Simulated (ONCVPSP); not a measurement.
# Probing ONCVPSP with odd inputs (Ar, ONCV), part 2 of 2

A potential is built and tested first. Its input is then changed in one place at a time, on purpose and often against sense, to learn how the program reacts.

ONCVPSP 4.0.1; LDA (Perdew-Wang 92), scalar-relativistic. Earlier steps stand in the parts before.

### Step 4. Scattering by logarithmic derivatives

Taken from the files of the generation run. The phase is arctan(r·R′/R) of the radial function R, unwrapped, with energies in Ha. A pole is an energy at which the radial function vanishes at the test radius. The pseudo phase is shifted by a multiple of π to meet the all-electron one at the reference energy. Levels narrower than the energy grid can be missing from the poles. The last column is the largest difference on the grid between −0.5 and +0.5 Ha.

| channel | radius (bohr) | reference (Ha) | poles AE | poles PS | window around the reference with phases within 0.05 rad (Ha) | largest difference near zero (rad) |
| --- | --- | --- | --- | --- | --- | --- |
| s | 0.61 | -1.11 | -6.45 | -6.45 | the whole range | 0.000 |
| p | 0.71 | -0.59 | -7.17 | -7.17 | the whole range | 0.000 |
| d | 0.76 | 0.44 | none | none | the whole range | 0.000 |

Phases (rad) along the scan:

| E (Ha) | d AE | d PS | s AE | s PS |
| --- | --- | --- | --- | --- |
| -11.96 | 1.207 | 1.207 | -1.115 | -1.115 |
| -11.08 | 1.188 | 1.188 | -1.240 | -1.240 |
| -10.20 | 1.167 | 1.167 | -1.334 | -1.334 |
| -9.32 | 1.143 | 1.143 | -1.408 | -1.408 |
| -8.44 | 1.114 | 1.115 | -1.468 | -1.468 |
| -7.56 | 1.081 | 1.081 | -1.518 | -1.518 |
| -6.68 | 1.040 | 1.041 | -1.560 | -1.560 |
| -5.80 | 0.991 | 0.991 | -1.598 | -1.598 |
| -4.92 | 0.930 | 0.930 | -1.632 | -1.632 |
| -4.04 | 0.852 | 0.852 | -1.663 | -1.663 |
| -3.16 | 0.750 | 0.750 | -1.693 | -1.693 |
| -2.28 | 0.616 | 0.616 | -1.722 | -1.722 |
| -1.40 | 0.436 | 0.436 | -1.751 | -1.751 |
| -0.52 | 0.202 | 0.202 | -1.779 | -1.779 |
| 0.36 | -0.080 | -0.080 | -1.809 | -1.809 |
| 1.24 | -0.376 | -0.376 | -1.840 | -1.840 |
| 2.12 | -0.640 | -0.640 | -1.873 | -1.873 |
| 3.00 | -0.851 | -0.851 | -1.909 | -1.909 |
| 3.88 | -1.010 | -1.010 | -1.949 | -1.949 |
| 4.76 | -1.130 | -1.130 | -1.994 | -1.994 |

### Step 5. Plane-wave cutoff and ghosts

Read off the output, the cutoffs (Ha) at which the residual kinetic energy of the hardest occupied pseudo-wave falls to 1 and 0.1 mHa per electron: 194 Ha and 225 Ha.

The program's own ghost test: GHOST(-) flagged for d at -390.8 eV; no localised positive-energy state flagged.

Cutoff (Ha) at which the first wave of each channel reaches a given error (Ha per electron):

| error | s | p | d |
| --- | --- | --- | --- |
| 1.0e-02 | 151.0 | 129.6 | 53.7 |
| 3.2e-03 | 173.2 | 140.5 | 69.1 |
| 1.0e-03 | 193.9 | 149.3 | 118.5 |
| 3.2e-04 | 210.3 | 158.9 | 277.1 |
| 1.0e-04 | 225.4 | 214.4 | 335.8 |
| 3.2e-05 | 239.0 | 395.4 | 370.9 |
| 1.0e-05 | 251.6 | 440.9 | 397.4 |

### Step 6. Changed on purpose: occupation of the last valence shell set to 0.00

File Ar.dat:

```
# ATOM AND REFERENCE CONFIGURATION
# atsym  z   nc   nv     iexc    psfile
  Ar 18.00    1    4  -001012      upf
#
#   n    l    f
    1    0    2.00
    2    0    2.00
    2    1    6.00
    3    0    2.00
    3    1    0.00
#
# PSEUDOPOTENTIAL AND OPTIMIZATION
# lmax
    2
#
#   l,   rc,      ep,       ncon, nbas, qcut
    0    0.60    0.00    5    9   23.10
    1    0.70    0.00    4    8   18.10
    2    0.75    0.44    5    8   11.60
#
# LOCAL POTENTIAL
# lloc, lpopt,  rc(5),   dvloc0
    4    5    0.45    0.00
#
# VANDERBILT-KLEINMAN-BYLANDER PROJECTORs
# l, nproj, debl
    0    3    3.20
    1    2    3.20
    2    3    3.50
#
# MODEL CORE CHARGE
# icmod, fcfact, rcfact
    1    0.55    0.00
#
# LOG DERIVATIVE ANALYSIS
# epsh1, epsh2, depsh
  -12.00    5.00    0.04
#
# OUTPUT GRID
# rlmax, drl
    6.00    0.01
#
# TEST CONFIGURATIONS
# ncnf
    4
# nvcnf
#   n    l    f
    4
    2    0    2.00
    2    1    6.00
    3    0    2.00
    3    1    6.00
#
    4
    2    0    2.00
    2    1    6.00
    3    0    2.00
    3    1    5.00
#
    4
    2    0    2.00
    2    1    6.00
    3    0    2.00
    3    1    4.00
#
    4
    2    0    2.00
    2    1    5.00
    3    0    2.00
    3    1    6.00
#
```

The run is started by

```console
oncvpsp.x < Ar.dat > Ar.out
```

Output in Ar.out (without the consistency checks and plot data):

```text
ONCVPSP  (Optimized Norm-Conservinng Vanderbilt PSeudopotential)
scalar-relativistic version 4.0.1 03/01/2019

While it is not required under the terms of the GNU GPL, it is
suggested that you cite D. R. Hamann, Phys. Rev. B 88, 085117 (2013)
in any publication utilizing these pseudopotentials.

test_data: f <= 0.0, reference configuration line   5
ERROR: test_data found   1 ERROR; stopping
```

It took 0.01 s on 1 thread, shared host.

The program refuses the input: "test_data: f <= 0.0, reference configuration line 5".

### Step 7. Changed on purpose: qcut of l = 2 set to 0.30

File Ar.dat:

```
# ATOM AND REFERENCE CONFIGURATION
# atsym  z   nc   nv     iexc    psfile
  Ar 18.00    1    4  -001012      upf
#
#   n    l    f
    1    0    2.00
    2    0    2.00
    2    1    6.00
    3    0    2.00
    3    1    5.50
#
# PSEUDOPOTENTIAL AND OPTIMIZATION
# lmax
    2
#
#   l,   rc,      ep,       ncon, nbas, qcut
    0    0.60    0.00    5    9   23.10
    1    0.70    0.00    4    8   18.10
    2    0.75    0.44    5    8    0.30
#
# LOCAL POTENTIAL
# lloc, lpopt,  rc(5),   dvloc0
    4    5    0.45    0.00
#
# VANDERBILT-KLEINMAN-BYLANDER PROJECTORs
# l, nproj, debl
    0    3    3.20
    1    2    3.20
    2    3    3.50
#
# MODEL CORE CHARGE
# icmod, fcfact, rcfact
    1    0.55    0.00
#
# LOG DERIVATIVE ANALYSIS
# epsh1, epsh2, depsh
  -12.00    5.00    0.04
#
# OUTPUT GRID
# rlmax, drl
    6.00    0.01
#
# TEST CONFIGURATIONS
# ncnf
    4
# nvcnf
#   n    l    f
    4
    2    0    2.00
    2    1    6.00
    3    0    2.00
    3    1    6.00
#
    4
    2    0    2.00
    2    1    6.00
    3    0    2.00
    3    1    5.00
#
    4
    2    0    2.00
    2    1    6.00
    3    0    2.00
    3    1    4.00
#
    4
    2    0    2.00
    2    1    5.00
    3    0    2.00
    3    1    6.00
#
```

The run is started by

```console
oncvpsp.x < Ar.dat > Ar.out
```

The output, Ar.out (without the consistency checks and plot data):

```text
[... the first 278 lines are left out ...]
   1   0  2.0000 -115.43630085
   2   0  2.0000  -11.97738553  -11.97678588    6.00D-04
   2   1  6.0000   -9.55263993   -9.54956212    3.08D-03
   3   0  2.0000   -1.85450906   -1.85435518    1.54D-04
   3   1  4.0000   -1.30436529   -1.30410296    2.62D-04

    Total energies and differences
      AE_ref= -5.27566635D+02  AE_tst= -5.26159407D+02  dif=  1.41D+00
      PS_ref= -2.10622540D+02  PS_tst= -2.09215413D+02  dif=  1.41D+00
      PSP excitation error=  1.01D-04

Test configuration 4

   n   l     f        eae           eps        diff
   1   0  2.0000 -116.35261121
   2   0  2.0000  -12.27508389  -12.25780594    1.73D-02
   2   1  5.0000   -9.94083643   -9.85973339    8.11D-02
   3   0  2.0000   -1.45787242   -1.45933011   -1.46D-03
   3   1  6.0000   -0.90733109   -0.90518384    2.15D-03

    Total energies and differences
      AE_ref= -5.27566635D+02  AE_tst= -5.18630219D+02  dif=  8.94D+00
      PS_ref= -2.10622540D+02  PS_tst= -2.01722328D+02  dif=  8.90D+00
      PSP excitation error=  3.62D-02
```

It took 4.4 s on 1 thread, shared host.

The program runs through. It prints 1 bound and 1 positive-energy ghost lines; the largest excitation error is 985.1 meV, against 985.1 meV before the change. Its log warns, though: "2 -63.345699 780.73 WARNING - GHOST(-)"; "2 0.947239 184.417156 780.73 WARNING - GHOST(+)". Levels of the reference alone can't show what the change does to scattering or transferability.

### Step 8. Odd change: qcut of l = 1 set to 25.00

File Ar.dat:

```
# ATOM AND REFERENCE CONFIGURATION
# atsym  z   nc   nv     iexc    psfile
  Ar 18.00    1    4  -001012      upf
#
#   n    l    f
    1    0    2.00
    2    0    2.00
    2    1    6.00
    3    0    2.00
    3    1    5.50
#
# PSEUDOPOTENTIAL AND OPTIMIZATION
# lmax
    2
#
#   l,   rc,      ep,       ncon, nbas, qcut
    0    0.60    0.00    5    9   23.10
    1    0.70    0.00    4    8   25.00
    2    0.75    0.44    5    8   11.60
#
# LOCAL POTENTIAL
# lloc, lpopt,  rc(5),   dvloc0
    4    5    0.45    0.00
#
# VANDERBILT-KLEINMAN-BYLANDER PROJECTORs
# l, nproj, debl
    0    3    3.20
    1    2    3.20
    2    3    3.50
#
# MODEL CORE CHARGE
# icmod, fcfact, rcfact
    1    0.55    0.00
#
# LOG DERIVATIVE ANALYSIS
# epsh1, epsh2, depsh
  -12.00    5.00    0.04
#
# OUTPUT GRID
# rlmax, drl
    6.00    0.01
#
# TEST CONFIGURATIONS
# ncnf
    4
# nvcnf
#   n    l    f
    4
    2    0    2.00
    2    1    6.00
    3    0    2.00
    3    1    6.00
#
    4
    2    0    2.00
    2    1    6.00
    3    0    2.00
    3    1    5.00
#
    4
    2    0    2.00
    2    1    6.00
    3    0    2.00
    3    1    4.00
#
    4
    2    0    2.00
    2    1    5.00
    3    0    2.00
    3    1    6.00
#
```

The run is started by

```console
oncvpsp.x < Ar.dat > Ar.out
```

What the program wrote to Ar.out (without the consistency checks and plot data):

```text
[... the first 260 lines are left out ...]

   n   l     f        eae           eps        diff
   1   0  2.0000 -114.82377200
   2   0  2.0000  -11.38603403  -11.38590186    1.32D-04
   2   1  6.0000   -8.95866640   -8.95820911    4.57D-04
   3   0  2.0000   -1.34628500   -1.34613624    1.49D-04
   3   1  5.0000   -0.81600741   -0.81589386    1.14D-04

    Total energies and differences
      AE_ref= -5.27566635D+02  AE_tst= -5.27215430D+02  dif=  3.51D-01
      PS_ref= -2.12257455D+02  PS_tst= -2.11906263D+02  dif=  3.51D-01
      PSP excitation error=  1.32D-05

Test configuration 3

   n   l     f        eae           eps        diff
   1   0  2.0000 -115.43630085
   2   0  2.0000  -11.97738553  -11.97711759    2.68D-04
   2   1  6.0000   -9.55263993   -9.55067386    1.97D-03
   3   0  2.0000   -1.85450906   -1.85435864    1.50D-04
   3   1  4.0000   -1.30436529   -1.30414326    2.22D-04

    Total energies and differences
      AE_ref= -5.27566635D+02  AE_tst= -5.26159407D+02  dif=  1.41D+00
      PS_ref= -2.12257455D+02  PS_tst= -2.10850304D+02  dif=  1.41D+00
      PSP excitation error=  7.77D-05

Test configuration 4

   n   l     f        eae           eps        diff
   1   0  2.0000 -116.35261121
   2   0  2.0000  -12.27508389  -12.27000592    5.08D-03
   2   1  5.0000   -9.94083643   -9.89424333    4.66D-02
   3   0  2.0000   -1.45787242   -1.45919570   -1.32D-03
   3   1  6.0000   -0.90733109   -0.90589769    1.43D-03

    Total energies and differences
      AE_ref= -5.27566635D+02  AE_tst= -5.18630219D+02  dif=  8.94D+00
      PS_ref= -2.12257455D+02  PS_tst= -2.03340812D+02  dif=  8.92D+00
      PSP excitation error=  1.98D-02
```

Wall time 4.3 s (1 thread, shared host).

The program runs through. It prints 1 bound and 0 positive-energy ghost lines; the largest excitation error is 538.8 meV, against 985.1 meV before the change. Levels of the reference alone can't show what the change does to scattering or transferability.

### Step 9. Odd change: lmax lowered by one with the lists unchanged

File Ar.dat:

```
# ATOM AND REFERENCE CONFIGURATION
# atsym  z   nc   nv     iexc    psfile
  Ar 18.00    1    4  -001012      upf
#
#   n    l    f
    1    0    2.00
    2    0    2.00
    2    1    6.00
    3    0    2.00
    3    1    5.50
#
# PSEUDOPOTENTIAL AND OPTIMIZATION
# lmax
    1
#
#   l,   rc,      ep,       ncon, nbas, qcut
    0    0.60    0.00    5    9   23.10
    1    0.70    0.00    4    8   18.10
    2    0.75    0.44    5    8   11.60
#
# LOCAL POTENTIAL
# lloc, lpopt,  rc(5),   dvloc0
    4    5    0.45    0.00
#
# VANDERBILT-KLEINMAN-BYLANDER PROJECTORs
# l, nproj, debl
    0    3    3.20
    1    2    3.20
    2    3    3.50
#
# MODEL CORE CHARGE
# icmod, fcfact, rcfact
    1    0.55    0.00
#
# LOG DERIVATIVE ANALYSIS
# epsh1, epsh2, depsh
  -12.00    5.00    0.04
#
# OUTPUT GRID
# rlmax, drl
    6.00    0.01
#
# TEST CONFIGURATIONS
# ncnf
    4
# nvcnf
#   n    l    f
    4
    2    0    2.00
    2    1    6.00
    3    0    2.00
    3    1    6.00
#
    4
    2    0    2.00
    2    1    6.00
    3    0    2.00
    3    1    5.00
#
    4
    2    0    2.00
    2    1    6.00
    3    0    2.00
    3    1    4.00
#
    4
    2    0    2.00
    2    1    5.00
    3    0    2.00
    3    1    6.00
#
```

The run is started by

```console
oncvpsp.x < Ar.dat > Ar.out
```

What the program wrote to Ar.out (without the consistency checks and plot data):

```text
ONCVPSP  (Optimized Norm-Conservinng Vanderbilt PSeudopotential)
scalar-relativistic version 4.0.1 03/01/2019

While it is not required under the terms of the GNU GPL, it is
suggested that you cite D. R. Hamann, Phys. Rev. B 88, 085117 (2013)
in any publication utilizing these pseudopotentials.

Read ERROR, input data file line  19
Program will stop
```

It took 0.01 s on 1 thread, shared host.

The program refuses the input: "Read ERROR, input data file line 19".

### Step 10. Results

The summary covers parts 1 to 2.

The unchanged input:

| quantity | value |
| --- | --- |
| cutoffs for 1 and 0.1 mHa per electron, occupied waves | 194 Ha and 225 Ha |
| bound ghosts | d at -390.85 eV |
| GHOST(+) flags | none at low energy |
| largest test error (AE − PS) | +985 meV, for 2s2 2p5 3s2 3p6 |
| largest phase difference near zero energy, channels read | 0.000 rad |
| rms error of d²Exc/dn², without and with the model core | 2.96 and 2.46 mHa |

| odd change | end |
| --- | --- |
| occupation of the last valence shell set to 0.00 | refused |
| qcut of l = 2 set to 0.30 | ran through |
| qcut of l = 1 set to 25.00 | ran through |
| lmax lowered by one with the lists unchanged | refused |

The unchanged input by itself. It has a bound ghost (d), a state that the atom doesn't have, and that rules the file out. By total energies transferability is poor: the largest error is 985 meV on 243.2 eV, for 2s2 2p5 3s2 3p6. That test lies far up in energy; among those under 40 eV, nearer to bonding, the largest error is 2.7 meV. It counts as very hard, with 194 Ha needed at the looser tolerance. Near zero energy the phases of the channels with partial waves agree within 0.001 rad.

2 of the 4 changed inputs ran to the end; their files were not put through the further tests.
